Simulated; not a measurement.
**F + NaH (NaHF) radical: an exchange reaction of three atoms**

Aim: map the energy of F + NaH (the system F + HNa), spin multiplicity 2 over two coordinates, and find its wells, ridges and stiffness.

Method: UKS PBE0-D4/def2-SVPD; program: unnamed code.

**1. Reference: F radical by itself**

Input file input.yaml:

```yaml
crystal:
  periodic: [false, false, false]
  atoms:
    - { symbol: F, position_ang: [0.0, 0.0, 0.0] }
magnetization:
  spin_polarized: true
  initial_magnetization: 1
basis:
  gaussian: { orbitals: def2-SVPD }
hamiltonian:
  xc: pbe0
```

Launch:

```
dft run input.yaml --threads 1 --pin off --max-ram 2560MiB --backend cpu --events-out ev --progress --plain --runs-dir out
```

Log:

```text
Warning: RAYON_NUM_THREADS=1 ignored (pool sized by the plan → 1); use --threads N
Engine: dft, aarch64-unknown-linux-gnu
Functional definition: PBE0
  parameter a = 0.25
  parameter kappa = 0.804
  parameter beta = 0.06672455060314922
  exchange = (1 - a)*pbe_x(kappa = kappa, mu = beta*pi^2/3) + a*exact_x
  correlation = pbe_c(beta = beta)
155 factors; their error is unknown
mean field evaluation 1: about -2709.0567 eV, gradient 4.7e0 eV
mean field evaluation 2: about -2709.1150 eV, gradient 1.8e0 eV
mean field evaluation 4: about -2709.1259 eV, gradient 2.7e-2 eV
mean field evaluation 8: about -2709.1540 eV, gradient 6.4e-4 eV
mean field -2709.15401186 eV, -99.5595736054 hartree, gradient 2.7e-5 eV, S^2 0.751618; 0 other end points of the search recorded, 0 dependent functions left out
reference -2709.15403415 eV, -99.5595744244 hartree; 5, 4 occupied and 18, 19 virtual orbitals, 155 factors
Total energy: -2709.15403415 eV, -99.5595744244 hartree
```

Wall time 0.14 s (1 thread of Arm Neoverse V2, shared host); peak memory 0.063 GiB.

**2. Reference: NaH by itself**

Input file input.yaml:

```yaml
crystal:
  periodic: [false, false, false]
  atoms:
    - { symbol: Na, position_ang: [0.0, 0.0, 0.0] }
    - { symbol: H, position_ang: [1.97, 0.0, 0.0] }
basis:
  gaussian: { orbitals: def2-SVPD }
hamiltonian:
  xc: pbe0
  dispersion: d4
output:
  forces: true
relax:
  f_tol: 0.003
  max_steps: 120
```

Launch:

```
dft run input.yaml --threads 1 --pin off --max-ram 2560MiB --backend cpu --events-out ev --progress --plain --runs-dir out
```

Log, shortened:

```text
Warning: RAYON_NUM_THREADS=1 ignored (pool sized by the plan → 1); use --threads N
[...]
[... 1 set-up line as earlier in the session ...]
[...]
243 factors; integrals over basis functions are off by at most 3.4e-4 eV
[...]
mean field -4426.75924908 eV, -162.6804018386 hartree, gradient 6.7e-6 eV, S^2 0.000000; 0 other end points of the search recorded, 0 dependent functions left out
[...]
reference -4426.75928720 eV, -162.6804032392 hartree; 6, 6 occupied and 20, 20 virtual orbitals, 243 factors
relax step   1: F+E_penalty+E_count = -4426.77326932 eV  Δ(F+E_penalty+E_count) = +0.000e0 eV  max|allowed force component| = 3.444e-1 eV/Å  Δτ_max = 0.0000 Å  (20 SCF iters, accepted)
[...]
relax step   3: F+E_penalty+E_count = -4426.78803534 eV  Δ(F+E_penalty+E_count) = -7.022e-3 eV  max|allowed force component| = 3.118e-2 eV/Å  Δτ_max = 0.0232 Å  (19 SCF iters, accepted)
[...]
relax step   4: F+E_penalty+E_count = -4426.78813462 eV  Δ(F+E_penalty+E_count) = -9.928e-5 eV  max|allowed force component| = 1.193e-3 eV/Å  Δτ_max = 0.0033 Å  (15 SCF iters, accepted)
243 factors; integrals over basis functions are off by at most 3.0e-4 eV
[...]
mean field -4426.77424146 eV, -162.6809527984 hartree, gradient 3.4e-5 eV, S^2 0.000000; 1 other end points of the search recorded, 0 dependent functions left out
[...]
reference -4426.77427886 eV, -162.6809541726 hartree; 6, 6 occupied and 20, 20 virtual orbitals, 243 factors
Total energy: -4426.78817201 eV, -162.6814647367 hartree
Atom 0 at     0.041026    -0.000000    -0.000000 Å, force     0.001193     0.000000    -0.000000 eV/Å
Atom 1 at     1.928974     0.000000     0.000000 Å, force    -0.001193    -0.000000     0.000000 eV/Å
Dipole moment:    -1.289252    -0.000000     0.000000 e Å
```

Wall time 1.5 s (1 thread of Arm Neoverse V2, shared host); peak memory 0.083 GiB.

The steps of the relaxation:

```csv
step,energy from step 1 (eV),largest force component (eV/Å)
1,0.0000,0.3444
2,-0.0077,0.2782
3,-0.0148,0.0312
4,-0.0149,0.0012
```

The bond:

```csv
bond,before (Å),after (Å),change (Å)
Na1–H2,1.970,1.888,-0.082
```

**3. Setting up the map**

The axes are (1) distance F1–Na2: 16 values from 1.808 to 3.408 Å; (2) distance Na2–H3: 16 values from 1.576 to 3.176 Å.

Nothing else is relaxed (the angle F1–Na2–H3 is fixed at 90 degrees). Energies count from F far from the relaxed NaH (each part in its own basis).

Of the runs on the grid, 3 are shown in the steps below; the others differ only in the two coordinates.

**4. Grid point distance F1–Na2 = 2.005 Å, distance Na2–H3 = 1.576 Å**

Input file input.yaml:

```yaml
crystal:
  periodic: [false, false, false]
  atoms:
    - { symbol: F, position_ang: [-2.005, 0.0, 0.0] }
    - { symbol: Na, position_ang: [0.0, 0.0, 0.0] }
    - { symbol: H, position_ang: [0.0, 1.576, 0.0] }
magnetization:
  spin_polarized: true
  initial_magnetization: 1
basis:
  gaussian: { orbitals: def2-SVPD }
hamiltonian:
  xc: pbe0
  dispersion: d4
output:
  forces: true
```

Launch:

```
dft run input.yaml --threads 1 --pin off --max-ram 2560MiB --backend cpu --events-out ev --progress --plain --runs-dir out
```

Log, shortened:

```text
Warning: RAYON_NUM_THREADS=1 ignored (pool sized by the plan → 1); use --threads N
[...]
[... 1 set-up line as earlier in the session ...]
[...]
459 factors; integrals over basis functions are off by at most 6.1e-4 eV
[...]
mean field -7138.20614172 eV, -262.3242372581 hartree, gradient 2.5e-5 eV, S^2 0.754966; 0 other end points of the search recorded, 0 dependent functions left out
[...]
reference -7138.20618604 eV, -262.3242388870 hartree; 11, 10 occupied and 38, 39 virtual orbitals, 459 factors
Total energy: -7138.22179652 eV, -262.3248125616 hartree
Atom 0 at    -2.005000     0.000000     0.000000 Å, force     0.566848     0.165055     0.000000 eV/Å
Atom 1 at     0.000000     0.000000     0.000000 Å, force    -0.356865    -3.061489     0.000000 eV/Å
Atom 2 at     0.000000     1.576000     0.000000 Å, force    -0.209983     2.896435    -0.000000 eV/Å
Dipole moment:     1.562165    -0.120545     0.000000 e Å
```

Run time: 1.4 s. Hardware: 1 thread of Arm Neoverse V2, shared host; peak memory 0.1 GiB.

That is −52.6 kcal/mol from the zero.

**5. Point distance F1–Na2 = 2.192 Å, distance Na2–H3 = 1.773 Å**

Input file input.yaml:

```yaml
crystal:
  periodic: [false, false, false]
  atoms:
    - { symbol: F, position_ang: [-2.192, 0.0, 0.0] }
    - { symbol: Na, position_ang: [0.0, 0.0, 0.0] }
    - { symbol: H, position_ang: [0.0, 1.773, 0.0] }
magnetization:
  spin_polarized: true
  initial_magnetization: 1
basis:
  gaussian: { orbitals: def2-SVPD }
hamiltonian:
  xc: pbe0
  dispersion: d4
output:
  forces: true
```

Launch:

```
dft run input.yaml --threads 1 --pin off --max-ram 2560MiB --backend cpu --events-out ev --progress --plain --runs-dir out
```

Log, shortened:

```text
Warning: RAYON_NUM_THREADS=1 ignored (pool sized by the plan → 1); use --threads N
[...]
[... 1 set-up line as earlier in the session ...]
[...]
459 factors; integrals over basis functions are off by at most 5.0e-4 eV
[...]
mean field -7138.41132776 eV, -262.3317777061 hartree, gradient 3.0e-5 eV, S^2 0.756240; 3 other end points of the search recorded, 0 dependent functions left out
[...]
reference -7138.41137209 eV, -262.3317793351 hartree; 11, 10 occupied and 38, 39 virtual orbitals, 459 factors
Total energy: -7138.42586697 eV, -262.3323120124 hartree
Atom 0 at    -2.192000     0.000000     0.000000 Å, force     1.431680     0.122134     0.000000 eV/Å
Atom 1 at     0.000000     0.000000     0.000000 Å, force    -1.280685    -1.497694    -0.000000 eV/Å
Atom 2 at     0.000000     1.773000     0.000000 Å, force    -0.150995     1.375560     0.000000 eV/Å
Dipole moment:     1.709786    -0.112653     0.000000 e Å
```

Wall time 1.8 s (1 thread of Arm Neoverse V2, shared host); peak memory 0.1 GiB.

On the map this point reads −57.3 kcal/mol.

**6. Point distance F1–Na2 = 1.925 Å, distance Na2–H3 = 2.773 Å**

Input file input.yaml:

```yaml
crystal:
  periodic: [false, false, false]
  atoms:
    - { symbol: F, position_ang: [-1.925, 0.0, 0.0] }
    - { symbol: Na, position_ang: [0.0, 0.0, 0.0] }
    - { symbol: H, position_ang: [0.0, 2.773, 0.0] }
magnetization:
  spin_polarized: true
  initial_magnetization: 1
basis:
  gaussian: { orbitals: def2-SVPD }
hamiltonian:
  xc: pbe0
  dispersion: d4
output:
  forces: true
```

Launch:

```
dft run input.yaml --threads 1 --pin off --max-ram 2560MiB --backend cpu --events-out ev --progress --plain --runs-dir out
```

Log, shortened:

```text
Warning: RAYON_NUM_THREADS=1 ignored (pool sized by the plan → 1); use --threads N
[...]
[... 1 set-up line as earlier in the session ...]
[...]
459 factors; integrals over basis functions are off by at most 5.9e-4 eV
[...]
mean field -7138.96294184 eV, -262.3520491496 hartree, gradient 3.1e-5 eV, S^2 0.750225; 0 other end points of the search recorded, 0 dependent functions left out
[...]
reference -7138.96298546 eV, -262.3520507526 hartree; 11, 10 occupied and 38, 39 virtual orbitals, 459 factors
Total energy: -7138.98543376 eV, -262.3528757125 hartree
Atom 0 at    -1.925000     0.000000     0.000000 Å, force    -0.187672     0.015369    -0.000000 eV/Å
Atom 1 at     0.000000     0.000000     0.000000 Å, force     0.198341    -0.014941     0.000000 eV/Å
Atom 2 at     0.000000     2.773000     0.000000 Å, force    -0.010669    -0.000427     0.000000 eV/Å
Dipole moment:     1.672878     0.033046     0.000000 e Å
```

Wall time 1.4 s (1 thread of Arm Neoverse V2, shared host); peak memory 0.1 GiB.

That is −70.2 kcal/mol from the zero.

**7. Energy over the grid**

256 points were computed. Energies in kcal/mol, from F far from the relaxed NaH (each part in its own basis); the table lists every other line.

```
distance Na2–H3 (Å) ↓, distance F1–Na2 (Å) →  1.808  1.925  2.095  2.294  2.515  2.752  3.005  3.271
                                       3.039  −67.4  −70.1  −67.8  −61.0  −52.0  −42.7  −33.3  −24.3
                                       2.773  −67.4  −70.2  −67.9  −61.2  −52.2  −42.9  −33.6  −25.2
                                       2.520  −67.3  −70.0  −67.8  −61.0  −52.0  −42.8  −34.2  −26.8
                                       2.283  −66.6  −69.4  −67.2  −60.4  −51.5  −42.4  −34.5  −28.0
                                       2.062  −65.1  −67.8  −65.6  −59.0  −50.3  −41.9  −34.4  −28.3
                                       1.863  −62.0  −64.7  −62.6  −56.1  −47.7  −39.7  −32.7  −26.9
                                       1.693  −56.6  −59.3  −57.2  −50.7  −42.6  −34.8  −28.0  −22.5
                                       1.576  −50.3  −53.0  −50.8  −44.4  −36.3  −28.6  −21.8  −16.4
```

On the same grid, ⟨S²⟩ (ħ²):

| distance Na2–H3 (Å) ↓, distance F1–Na2 (Å) → | 1.808 | 1.925 | 2.095 | 2.294 | 2.515 | 2.752 | 3.005 | 3.271 |
| --- | --- | --- | --- | --- | --- | --- | --- | --- |
| 3.039 | 0.750 | 0.750 | 0.750 | 0.750 | 0.750 | 0.750 | 0.751 | 0.755 |
| 2.773 | 0.750 | 0.750 | 0.750 | 0.750 | 0.750 | 0.751 | 0.754 | 0.786 |
| 2.520 | 0.750 | 0.750 | 0.751 | 0.751 | 0.752 | 0.755 | 0.773 | 0.789 |
| 2.283 | 0.751 | 0.751 | 0.751 | 0.752 | 0.755 | 0.765 | 0.777 | 0.785 |
| 2.062 | 0.752 | 0.752 | 0.753 | 0.755 | 0.760 | 0.769 | 0.776 | 0.781 |
| 1.863 | 0.753 | 0.753 | 0.754 | 0.757 | 0.763 | 0.770 | 0.775 | 0.779 |
| 1.693 | 0.753 | 0.754 | 0.755 | 0.759 | 0.764 | 0.770 | 0.775 | 0.777 |
| 1.576 | 0.754 | 0.754 | 0.756 | 0.759 | 0.765 | 0.770 | 0.774 | 0.776 |

**8. Results**

```
               quantity                                                                                                                                                      value
           lowest point                                                                                       distance F1–Na2 = 1.925 Å, distance Na2–H3 = 2.773 Å, −70.2 kcal/mol
 highest computed point                                                                       distance F1–Na2 = 3.408 Å, distance Na2–H3 = 1.576 Å, 56.1 kcal/mol above the lowest
              ⟨S²⟩ (ħ²)  0.750 at distance F1–Na2 = 1.808 Å, distance Na2–H3 = 2.904 Å to 0.798 at distance F1–Na2 = 3.408 Å, distance Na2–H3 = 2.773 Å; 0.750 at the lowest point
time for the whole task                                                                                                                             9 min on 1 thread, shared host
```

In words: The lowest computed point is at distance F1–Na2 = 1.925 Å, distance Na2–H3 = 2.773 Å, −70.2 kcal/mol from F far from the relaxed NaH (each part in its own basis). The highest computed point, distance F1–Na2 = 3.408 Å, distance Na2–H3 = 1.576 Å, lies 56.1 kcal/mol above the lowest.
